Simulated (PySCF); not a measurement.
**CH8GeO2Si: core binding energies at several levels of theory**

How much do the core binding energies of CH8GeO2Si (`CO[SiH2][O][GeH3]`) depend on the level of theory, and what does each level cost?

The runs use PySCF 2.14.0, with density-fitted response routines of our own; the level of theory stands in each step. All values are computed, except where a source is named. Atoms count from 0, in the outputs and in this text.

## (1) The molecule as given

13 atoms, charge 0, multiplicity 1; geometry from: GFN2-xTB. The atoms were then displaced at random by about 0.01 Å, so the start is not that level's minimum.

Bonds of the start (Å): C0–O1 1.37, O1–Si2 1.62, Si2–O3 1.67, O3–Ge4 1.71, C0–H5 1.12, C0–H6 1.10, C0–H7 1.07, Si2–H8 1.43, Si2–H9 1.46, Ge4–H10 1.50, Ge4–H11 1.51, Ge4–H12 1.47.

## (2) Geometry optimisation at PBE0-D3(BJ)/def2-SVP

What the job is given:

```
{"job": {"xc": "PBE0", "basis": "def2-SVP", "d3": "d3bj", "grid": 1, "shake": 0.01, "kind": "geom"}, "charge": 0, "multiplicity": 1}
C     -2.117830     0.679790     0.124270
O     -0.812490     0.310740    -0.035060
Si    -0.266610    -0.758190    -1.126920
O      1.378290    -0.809380    -0.844910
Ge     2.418970    -0.019280     0.259710
H     -2.490380     1.251580    -0.764930
H     -2.193350     1.356680     0.990730
H     -2.769610    -0.156350     0.265690
H     -0.445170    -0.285990    -2.470020
H     -0.785830    -2.094690    -0.861830
H      2.431720     1.447030    -0.045060
H      1.960230    -0.266540     1.676810
H      3.697870    -0.672260    -0.040060
```

The run is started by

```sh
OMP_NUM_THREADS=1 python probes_run.py task.json out
```

The driver reads the jobs from task.json and runs them one after another.

Standard output:

```text
step   0  E = -2558.83523171  max force = 0.045822
step   1  E = -2558.84498602  max force = 0.020909
step   2  E = -2558.84753306  max force = 0.008687
step   3  E = -2558.84781569  max force = 0.001237
step   4  E = -2558.84783813  max force = 0.000369
step   5  E = -2558.84784582  max force = 0.000336
optimisation converged
```

Run time: 79 s. Hardware: 1 thread of Arm Neoverse N1, shared host; peak memory 0.55 GiB.

The steps of the relaxation:

```csv
step,energy from step 0 (eV),largest force component (eV/Å)
0,0.0000,2.3563
1,-0.2654,1.0752
2,-0.3347,0.4467
3,-0.3424,0.0636
4,-0.3430,0.0190
5,-0.3432,0.0173
```

Close pairs (by a distance rule), those that changed most:

```csv
bond,before (Å),after (Å),change (Å)
O3–Ge4,1.711,1.788,+0.077
Ge4–H12,1.467,1.536,+0.069
Si2–H8,1.435,1.494,+0.059
O1–Si2,1.623,1.664,+0.042
Ge4–H10,1.498,1.538,+0.040
C0–H7,1.070,1.106,+0.036
Si2–H9,1.458,1.494,+0.036
C0–O1,1.366,1.398,+0.032
```

The end geometry stands in the next job.

```csv
at the end point,value
"rotational constants (GHz, main isotopes)","5.208, 1.166, 0.982"
dipole moment (D),1.44
```

## (3) Core holes by ΔSCF: SCAN, X2C

What the job is given:

```
{"job": {"kind": "xps"}, "charge": 0, "multiplicity": 1}
C     -2.790773     0.728524    -0.008393
O     -1.475271     0.294566    -0.195403
Si    -0.946739    -0.814112    -1.318760
O      0.665371    -0.968689    -1.046795
Ge     1.711685    -0.132764     0.138452
H     -3.174508     1.280443    -0.886290
H     -2.822295     1.408454     0.856566
H     -3.481924    -0.110289     0.196374
H     -1.204264    -0.313140    -2.702343
H     -1.645233    -2.119515    -1.120554
H      1.661968     1.381776    -0.124685
H      1.232226    -0.468459     1.560450
H      3.118226    -0.694617    -0.118871
```

Method: delta-SCF UKS SCAN, pcX-2 on the ionised atom, pcseg-1 elsewhere, spin-free X2C.

Standard output:

```text
ground state, core basis on atom 0 (C), 158 functions
  cycle   1  E = -2577.27834670  |g| = 9.22e-01
  cycle   2  E = -2576.69262100  |g| = 1.92e+00
  cycle   3  E = -2577.43649107  |g| = 1.57e-01
  cycle   4  E = -2577.43944702  |g| = 1.17e-01
  cycle   5  E = -2577.44210197  |g| = 2.77e-02
  cycle   6  E = -2577.44224947  |g| = 7.30e-03
  cycle   7  E = -2577.44226368  |g| = 1.39e-03
  cycle   8  E = -2577.44226324  |g| = 3.86e-04
  E(ground) = -2577.61487011 Eh
hole in C 1s of atom 0
  cycle   1  E = -2566.14458553  |g| = 1.50e+00
  cycle   2  E = -2563.47643702  |g| = 2.46e+00
  cycle   3  E = -2566.24025678  |g| = 1.03e+00
  cycle   4  E = -2566.62199382  |g| = 4.22e-01
  cycle   5  E = -2566.68715202  |g| = 1.25e-01
  cycle   6  E = -2566.69263957  |g| = 2.28e-02
  cycle   7  E = -2566.69290640  |g| = 8.09e-03
  cycle   8  E = -2566.69293919  |g| = 6.22e-03
  cycle   9  E = -2566.69295505  |g| = 2.02e-03
  cycle  10  E = -2566.69295886  |g| = 6.76e-04
  cycle  11  E = -2566.69295887  |g| = 1.72e-04
  E(ion) = -2566.86469965 Eh   <S^2> = 0.7717   hole on atom = 1.000   binding energy = 292.527 eV
ground state, core basis on atom 1 (O), 158 functions
  cycle   1  E = -2577.47385280  |g| = 9.97e-02
  cycle   2  E = -2577.47303831  |g| = 8.04e-02
  cycle   3  E = -2577.47360055  |g| = 5.97e-02
  cycle   4  E = -2577.47420260  |g| = 7.02e-03
  cycle   5  E = -2577.47421073  |g| = 2.23e-03
  cycle   6  E = -2577.47421251  |g| = 4.63e-04
  E(ground) = -2577.64459654 Eh
hole in O 1s of atom 1
  cycle   1  E = -2556.87354575  |g| = 2.23e+00
  cycle   2  E = -2556.37868412  |g| = 2.23e+00
  cycle   3  E = -2557.63443806  |g| = 4.54e-01
  cycle   4  E = -2557.64507727  |g| = 3.72e-01
  cycle   5  E = -2557.69736412  |g| = 7.65e-02
  cycle   6  E = -2557.69958200  |g| = 1.16e-02
  cycle   7  E = -2557.69964155  |g| = 4.48e-03
  cycle   8  E = -2557.69965165  |g| = 1.08e-03
  cycle   9  E = -2557.69965260  |g| = 3.45e-04
  E(ion) = -2557.87076375 Eh   <S^2> = 0.7618   hole on atom = 1.000   binding energy = 538.073 eV
ground state, core basis on atom 2 (Si), 169 functions
  cycle   1  E = -2577.54905439  |g| = 3.00e-01
  cycle   2  E = -2577.54691059  |g| = 1.44e-01
  cycle   3  E = -2577.54553464  |g| = 1.62e-01
  cycle   4  E = -2577.55034865  |g| = 2.09e-02
  cycle   5  E = -2577.55042096  |g| = 5.78e-03
  cycle   6  E = -2577.55042324  |g| = 1.14e-03
  cycle   7  E = -2577.55042588  |g| = 2.08e-04
  E(ground) = -2577.68164949 Eh
hole in Si 1s of atom 2
  cycle   1  E = -2508.59684633  |g| = 4.35e+00
  cycle   2  E = -2508.60431047  |g| = 2.21e+00
  cycle   3  E = -2509.22601056  |g| = 9.20e-01
  cycle   4  E = -2509.57153548  |g| = 4.36e-01
  cycle   5  E = -2509.63216015  |g| = 1.55e-01
  cycle   6  E = -2509.64319372  |g| = 2.45e-02
  cycle   7  E = -2509.64333054  |g| = 1.40e-02
  cycle   8  E = -2509.64340980  |g| = 6.26e-03
  cycle   9  E = -2509.64342435  |g| = 2.75e-03
  cycle  10  E = -2509.64342671  |g| = 3.00e-04
  E(ion) = -2509.78240660 Eh   <S^2> = 0.7520   hole on atom = 1.000   binding energy = 1847.633 eV
hole in Si 2p of atom 2
  cycle   1  E = -2573.26298881  |g| = 1.24e+00
  cycle   2  E = -2573.13680553  |g| = 1.13e+00
  cycle   3  E = -2573.51428355  |g| = 3.94e-01
  cycle   4  E = -2573.57100150  |g| = 1.60e-01
  cycle   5  E = -2573.57995588  |g| = 4.30e-02
  cycle   6  E = -2573.58077276  |g| = 1.52e-02
  cycle   7  E = -2573.58083539  |g| = 9.29e-03
  cycle   8  E = -2573.58086532  |g| = 2.94e-03
  cycle   9  E = -2573.58086931  |g| = 3.12e-04
  E(ion) = -2573.72301012 Eh   <S^2> = 0.7518   hole on atom = 1.003   binding energy = 107.720 eV
  2p3/2 = 107.551 eV   2p1/2 = 108.178 eV
ground state, core basis on atom 3 (O), 158 functions
  cycle   1  E = -2577.47601840  |g| = 1.13e-01
  cycle   2  E = -2577.47313686  |g| = 1.44e-01
  cycle   3  E = -2577.47636151  |g| = 5.63e-02
  cycle   4  E = -2577.47691415  |g| = 6.09e-03
  cycle   5  E = -2577.47692358  |g| = 9.34e-04
  cycle   6  E = -2577.47692138  |g| = 5.24e-04
  cycle   7  E = -2577.47692490  |g| = 5.23e-05
  E(ground) = -2577.64661042 Eh
hole in O 1s of atom 3
  cycle   1  E = -2556.88655274  |g| = 2.23e+00
  cycle   2  E = -2556.40089543  |g| = 2.23e+00
  cycle   3  E = -2557.67879066  |g| = 4.02e-01
  cycle   4  E = -2557.71477590  |g| = 1.85e-01
  cycle   5  E = -2557.72604699  |g| = 8.40e-02
  cycle   6  E = -2557.72866020  |g| = 1.47e-02
  cycle   7  E = -2557.72875766  |g| = 5.09e-03
  cycle   8  E = -2557.72877030  |g| = 1.33e-03
  cycle   9  E = -2557.72877103  |g| = 4.80e-04
  E(ion) = -2557.89939473 Eh   <S^2> = 0.7628   hole on atom = 1.000   binding energy = 537.349 eV
```

It took 61 s on 1 thread of Arm Neoverse N1, shared host; peak memory 0.57 GiB.

Binding energies by hole, beside the orbital energy of the ground state; the difference holds orbital relaxation and, for a density functional, its self-interaction error:

```csv
hole,stands for,environment,ΔSCF (eV; 2p as the shell's mean),−ε (eV),⟨S²⟩
C1s on C0,C0,methyl carbon bonded to O,292.53,275.1,0.772
O1s on O1,O1,"oxygen bonded to C, Si",538.07,516.6,0.762
Si1s on Si2,Si2,"silicon bonded to 2 O, 2 H",1847.63,1794.1,0.752
Si2p on Si2,Si2,"silicon bonded to 2 O, 2 H",107.76,96.8,0.752
O1s on O3,O3,"oxygen bonded to Ge, Si",537.35,516.3,0.763
```

With the spin-orbit splitting: Si2 2p3/2 107.55, 2p1/2 108.18 eV. The table gives each 2p level as the mean over the whole 2p shell (two parts 2p3/2, one part 2p1/2), which differs a little from the single hole in the log.

## (4) Core-electron binding energies: B3LYP, X2C

Same as in step 3 but for these lines:

```diff
@@ -1,2 +1,2 @@
-{"job": {"kind": "xps"}, "charge": 0, "multiplicity": 1}
+{"job": {"kind": "xps", "xc": "B3LYP"}, "charge": 0, "multiplicity": 1}
 C     -2.790773     0.728524    -0.008393
```

Method: delta-SCF UKS B3LYP, pcX-2 on the ionised atom, pcseg-1 elsewhere, spin-free X2C.

Standard output:

```text
ground state, core basis on atom 0 (C), 158 functions
  cycle   1  E = -2577.46583520  |g| = 9.53e-01
  cycle   2  E = -2576.99903819  |g| = 1.80e+00
  cycle   3  E = -2577.63452848  |g| = 1.19e-01
  cycle   4  E = -2577.63589006  |g| = 9.72e-02
  cycle   5  E = -2577.63765130  |g| = 1.65e-02
  cycle   6  E = -2577.63770724  |g| = 3.99e-03
  cycle   7  E = -2577.63771094  |g| = 7.42e-04
  cycle   8  E = -2577.63771029  |g| = 1.44e-04
  E(ground) = -2577.64177867 Eh
hole in C 1s of atom 0
  cycle   1  E = -2566.34271247  |g| = 1.50e+00
  cycle   2  E = -2564.48397086  |g| = 2.32e+00
  cycle   3  E = -2566.65792055  |g| = 7.38e-01
  cycle   4  E = -2566.82097715  |g| = 4.13e-01
  cycle   5  E = -2566.88185425  |g| = 8.35e-02
  cycle   6  E = -2566.88414809  |g| = 3.73e-02
  cycle   7  E = -2566.88464679  |g| = 9.44e-03
  cycle   8  E = -2566.88468820  |g| = 2.51e-03
  cycle   9  E = -2566.88469427  |g| = 7.98e-04
  cycle  10  E = -2566.88469464  |g| = 2.40e-04
  E(ion) = -2566.88880685 Eh   <S^2> = 0.7609   hole on atom = 1.000   binding energy = 292.603 eV
ground state, core basis on atom 1 (O), 158 functions
  cycle   1  E = -2577.66787809  |g| = 6.89e-02
  cycle   2  E = -2577.66763832  |g| = 4.86e-02
  cycle   3  E = -2577.66782339  |g| = 3.59e-02
  cycle   4  E = -2577.66803336  |g| = 2.74e-03
  cycle   5  E = -2577.66803733  |g| = 1.17e-03
  cycle   6  E = -2577.66803679  |g| = 1.12e-04
  E(ground) = -2577.67211127 Eh
hole in O 1s of atom 1
  cycle   1  E = -2557.08190238  |g| = 2.24e+00
  cycle   2  E = -2556.71124496  |g| = 2.19e+00
  cycle   3  E = -2557.86683413  |g| = 3.45e-01
  cycle   4  E = -2557.88176620  |g| = 2.35e-01
  cycle   5  E = -2557.90211988  |g| = 4.49e-02
  cycle   6  E = -2557.90283007  |g| = 7.11e-03
  cycle   7  E = -2557.90285113  |g| = 1.99e-03
  cycle   8  E = -2557.90285375  |g| = 3.64e-04
  E(ion) = -2557.90692548 Eh   <S^2> = 0.7568   hole on atom = 1.000   binding energy = 537.838 eV
ground state, core basis on atom 2 (Si), 169 functions
  cycle   1  E = -2577.71781202  |g| = 1.76e-01
  cycle   2  E = -2577.71744398  |g| = 8.65e-02
  cycle   3  E = -2577.71770284  |g| = 7.05e-02
  cycle   4  E = -2577.71857601  |g| = 1.39e-02
  cycle   5  E = -2577.71860574  |g| = 2.52e-03
  cycle   6  E = -2577.71860669  |g| = 5.99e-04
  cycle   7  E = -2577.71860578  |g| = 8.31e-05
  E(ground) = -2577.72252396 Eh
hole in Si 1s of atom 2
  cycle   1  E = -2508.80287104  |g| = 4.39e+00
  cycle   2  E = -2509.10007653  |g| = 2.04e+00
  cycle   3  E = -2509.61847940  |g| = 7.58e-01
  cycle   4  E = -2509.81096804  |g| = 3.84e-01
  cycle   5  E = -2509.86246835  |g| = 9.91e-02
  cycle   6  E = -2509.86695032  |g| = 1.79e-02
  cycle   7  E = -2509.86702544  |g| = 1.18e-02
  cycle   8  E = -2509.86708053  |g| = 2.44e-03
  cycle   9  E = -2509.86708135  |g| = 3.37e-04
  E(ion) = -2509.87098413 Eh   <S^2> = 0.7516   hole on atom = 1.000   binding energy = 1846.334 eV
hole in Si 2p of atom 2
  cycle   1  E = -2573.43633627  |g| = 1.23e+00
  cycle   2  E = -2573.43525099  |g| = 1.01e+00
  cycle   3  E = -2573.72004788  |g| = 2.98e-01
  cycle   4  E = -2573.75083723  |g| = 1.17e-01
  cycle   5  E = -2573.75567888  |g| = 2.89e-02
  cycle   6  E = -2573.75604474  |g| = 9.62e-03
  cycle   7  E = -2573.75607780  |g| = 2.42e-03
  cycle   8  E = -2573.75607991  |g| = 6.71e-04
  cycle   9  E = -2573.75608005  |g| = 1.56e-04
  E(ion) = -2573.75999311 Eh   <S^2> = 0.7518   hole on atom = 1.002   binding energy = 107.826 eV
  2p3/2 = 107.582 eV   2p1/2 = 108.203 eV
ground state, core basis on atom 3 (O), 158 functions
  cycle   1  E = -2577.67004711  |g| = 7.59e-02
  cycle   2  E = -2577.66937851  |g| = 7.58e-02
  cycle   3  E = -2577.67017014  |g| = 3.81e-02
  cycle   4  E = -2577.67041216  |g| = 3.71e-03
  cycle   5  E = -2577.67041590  |g| = 2.91e-04
  E(ground) = -2577.67427421 Eh
hole in O 1s of atom 3
  cycle   1  E = -2557.09570293  |g| = 2.25e+00
  cycle   2  E = -2556.72643934  |g| = 2.19e+00
  cycle   3  E = -2557.90494043  |g| = 3.08e-01
  cycle   4  E = -2557.92814564  |g| = 1.09e-01
  cycle   5  E = -2557.93195315  |g| = 4.64e-02
  cycle   6  E = -2557.93273362  |g| = 6.03e-03
  cycle   7  E = -2557.93275097  |g| = 2.19e-03
  cycle   8  E = -2557.93275303  |g| = 4.39e-04
  E(ion) = -2557.93645843 Eh   <S^2> = 0.7571   hole on atom = 1.000   binding energy = 537.093 eV
```

Wall time 94 s (1 thread of Arm Neoverse N1, shared host); peak memory 0.67 GiB.

Binding energies by hole, beside the orbital energy of the ground state; the difference holds orbital relaxation and, for a density functional, its self-interaction error:

```csv
hole,stands for,environment,ΔSCF (eV; 2p as the shell's mean),−ε (eV),⟨S²⟩
C1s on C0,C0,methyl carbon bonded to O,292.60,278.4,0.761
O1s on O1,O1,"oxygen bonded to C, Si",537.84,520.8,0.757
Si1s on Si2,Si2,"silicon bonded to 2 O, 2 H",1846.33,1803.7,0.752
Si2p on Si2,Si2,"silicon bonded to 2 O, 2 H",107.79,99.4,0.752
O1s on O3,O3,"oxygen bonded to Ge, Si",537.09,520.5,0.757
```

With the spin-orbit splitting: Si2 2p3/2 107.58, 2p1/2 108.20 eV. The table gives each 2p level as the mean over the whole 2p shell (two parts 2p3/2, one part 2p1/2), which differs a little from the single hole in the log.

## (5) Core-electron binding energies: PBE0, X2C

Same as in step 4 but for these lines:

```diff
@@ -1,2 +1,2 @@
-{"job": {"kind": "xps", "xc": "B3LYP"}, "charge": 0, "multiplicity": 1}
+{"job": {"kind": "xps", "xc": "PBE0"}, "charge": 0, "multiplicity": 1}
 C     -2.790773     0.728524    -0.008393
```

Level: delta-SCF UKS PBE0, pcX-2 on the ionised atom, pcseg-1 elsewhere, spin-free X2C.

Standard output:

```text
ground state, core basis on atom 0 (C), 158 functions
  cycle   1  E = -2576.80952805  |g| = 8.61e-01
  cycle   2  E = -2576.51520734  |g| = 1.49e+00
  cycle   3  E = -2576.94950893  |g| = 9.27e-02
  cycle   4  E = -2576.95036087  |g| = 7.27e-02
  cycle   5  E = -2576.95134813  |g| = 1.14e-02
  cycle   6  E = -2576.95137608  |g| = 2.58e-03
  cycle   7  E = -2576.95137681  |g| = 5.23e-04
  cycle   8  E = -2576.95137667  |g| = 1.07e-04
  E(ground) = -2576.95473861 Eh
hole in C 1s of atom 0
  cycle   1  E = -2565.67973012  |g| = 1.50e+00
  cycle   2  E = -2564.73151269  |g| = 1.94e+00
  cycle   3  E = -2566.12170775  |g| = 4.82e-01
  cycle   4  E = -2566.16893947  |g| = 3.67e-01
  cycle   5  E = -2566.21912397  |g| = 6.00e-02
  cycle   6  E = -2566.22046679  |g| = 1.78e-02
  cycle   7  E = -2566.22058103  |g| = 6.68e-03
  cycle   8  E = -2566.22060368  |g| = 1.97e-03
  cycle   9  E = -2566.22060766  |g| = 6.61e-04
  cycle  10  E = -2566.22060875  |g| = 1.70e-04
  E(ion) = -2566.22400593 Eh   <S^2> = 0.7644   hole on atom = 1.000   binding energy = 291.998 eV
ground state, core basis on atom 1 (O), 158 functions
  cycle   1  E = -2576.98231027  |g| = 9.18e-02
  cycle   2  E = -2576.98214659  |g| = 4.37e-02
  cycle   3  E = -2576.98214663  |g| = 4.42e-02
  cycle   4  E = -2576.98246904  |g| = 2.71e-03
  cycle   5  E = -2576.98247076  |g| = 9.06e-04
  cycle   6  E = -2576.98247126  |g| = 1.63e-04
  E(ground) = -2576.98582743 Eh
hole in O 1s of atom 1
  cycle   1  E = -2556.41012035  |g| = 2.24e+00
  cycle   2  E = -2556.15888192  |g| = 2.07e+00
  cycle   3  E = -2557.20341566  |g| = 3.20e-01
  cycle   4  E = -2557.22025456  |g| = 1.92e-01
  cycle   5  E = -2557.23389790  |g| = 3.96e-02
  cycle   6  E = -2557.23445618  |g| = 5.94e-03
  cycle   7  E = -2557.23447075  |g| = 1.83e-03
  cycle   8  E = -2557.23447153  |g| = 4.02e-04
  E(ion) = -2557.23783966 Eh   <S^2> = 0.7580   hole on atom = 1.000   binding energy = 537.370 eV
ground state, core basis on atom 2 (Si), 169 functions
  cycle   1  E = -2577.03114017  |g| = 2.18e-01
  cycle   2  E = -2577.03065530  |g| = 8.79e-02
  cycle   3  E = -2577.03059963  |g| = 8.61e-02
  cycle   4  E = -2577.03193538  |g| = 1.06e-02
  cycle   5  E = -2577.03195353  |g| = 2.16e-03
  cycle   6  E = -2577.03195368  |g| = 3.83e-04
  E(ground) = -2577.03513522 Eh
hole in Si 1s of atom 2
  cycle   1  E = -2508.14809186  |g| = 4.38e+00
  cycle   2  E = -2508.57695850  |g| = 1.90e+00
  cycle   3  E = -2509.02547411  |g| = 6.63e-01
  cycle   4  E = -2509.17246203  |g| = 3.25e-01
  cycle   5  E = -2509.21000677  |g| = 7.81e-02
  cycle   6  E = -2509.21277289  |g| = 1.34e-02
  cycle   7  E = -2509.21282013  |g| = 8.45e-03
  cycle   8  E = -2509.21284798  |g| = 1.78e-03
  cycle   9  E = -2509.21284830  |g| = 2.76e-04
  E(ion) = -2509.21600263 Eh   <S^2> = 0.7517   hole on atom = 1.000   binding energy = 1845.453 eV
hole in Si 2p of atom 2
  cycle   1  E = -2572.76341771  |g| = 1.23e+00
  cycle   2  E = -2572.81528350  |g| = 9.30e-01
  cycle   3  E = -2573.05437187  |g| = 2.64e-01
  cycle   4  E = -2573.07891439  |g| = 9.97e-02
  cycle   5  E = -2573.08244924  |g| = 2.47e-02
  cycle   6  E = -2573.08271840  |g| = 7.12e-03
  cycle   7  E = -2573.08273822  |g| = 2.05e-03
  cycle   8  E = -2573.08274020  |g| = 6.70e-04
  cycle   9  E = -2573.08274079  |g| = 1.66e-04
  E(ion) = -2573.08590152 Eh   <S^2> = 0.7522   hole on atom = 1.002   binding energy = 107.464 eV
  2p3/2 = 107.220 eV   2p1/2 = 107.839 eV
ground state, core basis on atom 3 (O), 158 functions
  cycle   1  E = -2576.98440689  |g| = 9.62e-02
  cycle   2  E = -2576.98393798  |g| = 6.62e-02
  cycle   3  E = -2576.98425527  |g| = 5.26e-02
  cycle   4  E = -2576.98473236  |g| = 2.90e-03
  cycle   5  E = -2576.98473605  |g| = 2.15e-04
  E(ground) = -2576.98785956 Eh
hole in O 1s of atom 3
  cycle   1  E = -2556.42346425  |g| = 2.24e+00
  cycle   2  E = -2556.17639667  |g| = 2.08e+00
  cycle   3  E = -2557.24064199  |g| = 2.85e-01
  cycle   4  E = -2557.26137449  |g| = 9.09e-02
  cycle   5  E = -2557.26399441  |g| = 3.89e-02
  cycle   6  E = -2557.26454647  |g| = 4.81e-03
  cycle   7  E = -2557.26455637  |g| = 2.00e-03
  cycle   8  E = -2557.26455772  |g| = 4.56e-04
  E(ion) = -2557.26754976 Eh   <S^2> = 0.7584   hole on atom = 1.000   binding energy = 536.617 eV
```

Run time: 91 s. Hardware: 1 thread of Arm Neoverse N1, shared host; peak memory 0.66 GiB.

The holes in one table. −ε is the ground-state orbital energy:

```csv
hole,stands for,environment,ΔSCF (eV; 2p as the shell's mean),−ε (eV),⟨S²⟩
C1s on C0,C0,methyl carbon bonded to O,292.00,279.7,0.764
O1s on O1,O1,"oxygen bonded to C, Si",537.37,523.0,0.758
Si1s on Si2,Si2,"silicon bonded to 2 O, 2 H",1845.45,1807.4,0.752
Si2p on Si2,Si2,"silicon bonded to 2 O, 2 H",107.43,100.1,0.752
O1s on O3,O3,"oxygen bonded to Ge, Si",536.62,522.7,0.758
```

With the spin-orbit splitting: Si2 2p3/2 107.22, 2p1/2 107.84 eV. The table gives each 2p level as the mean over the whole 2p shell (two parts 2p3/2, one part 2p1/2), which differs a little from the single hole in the log.

(Continued in part 2 of 3.)
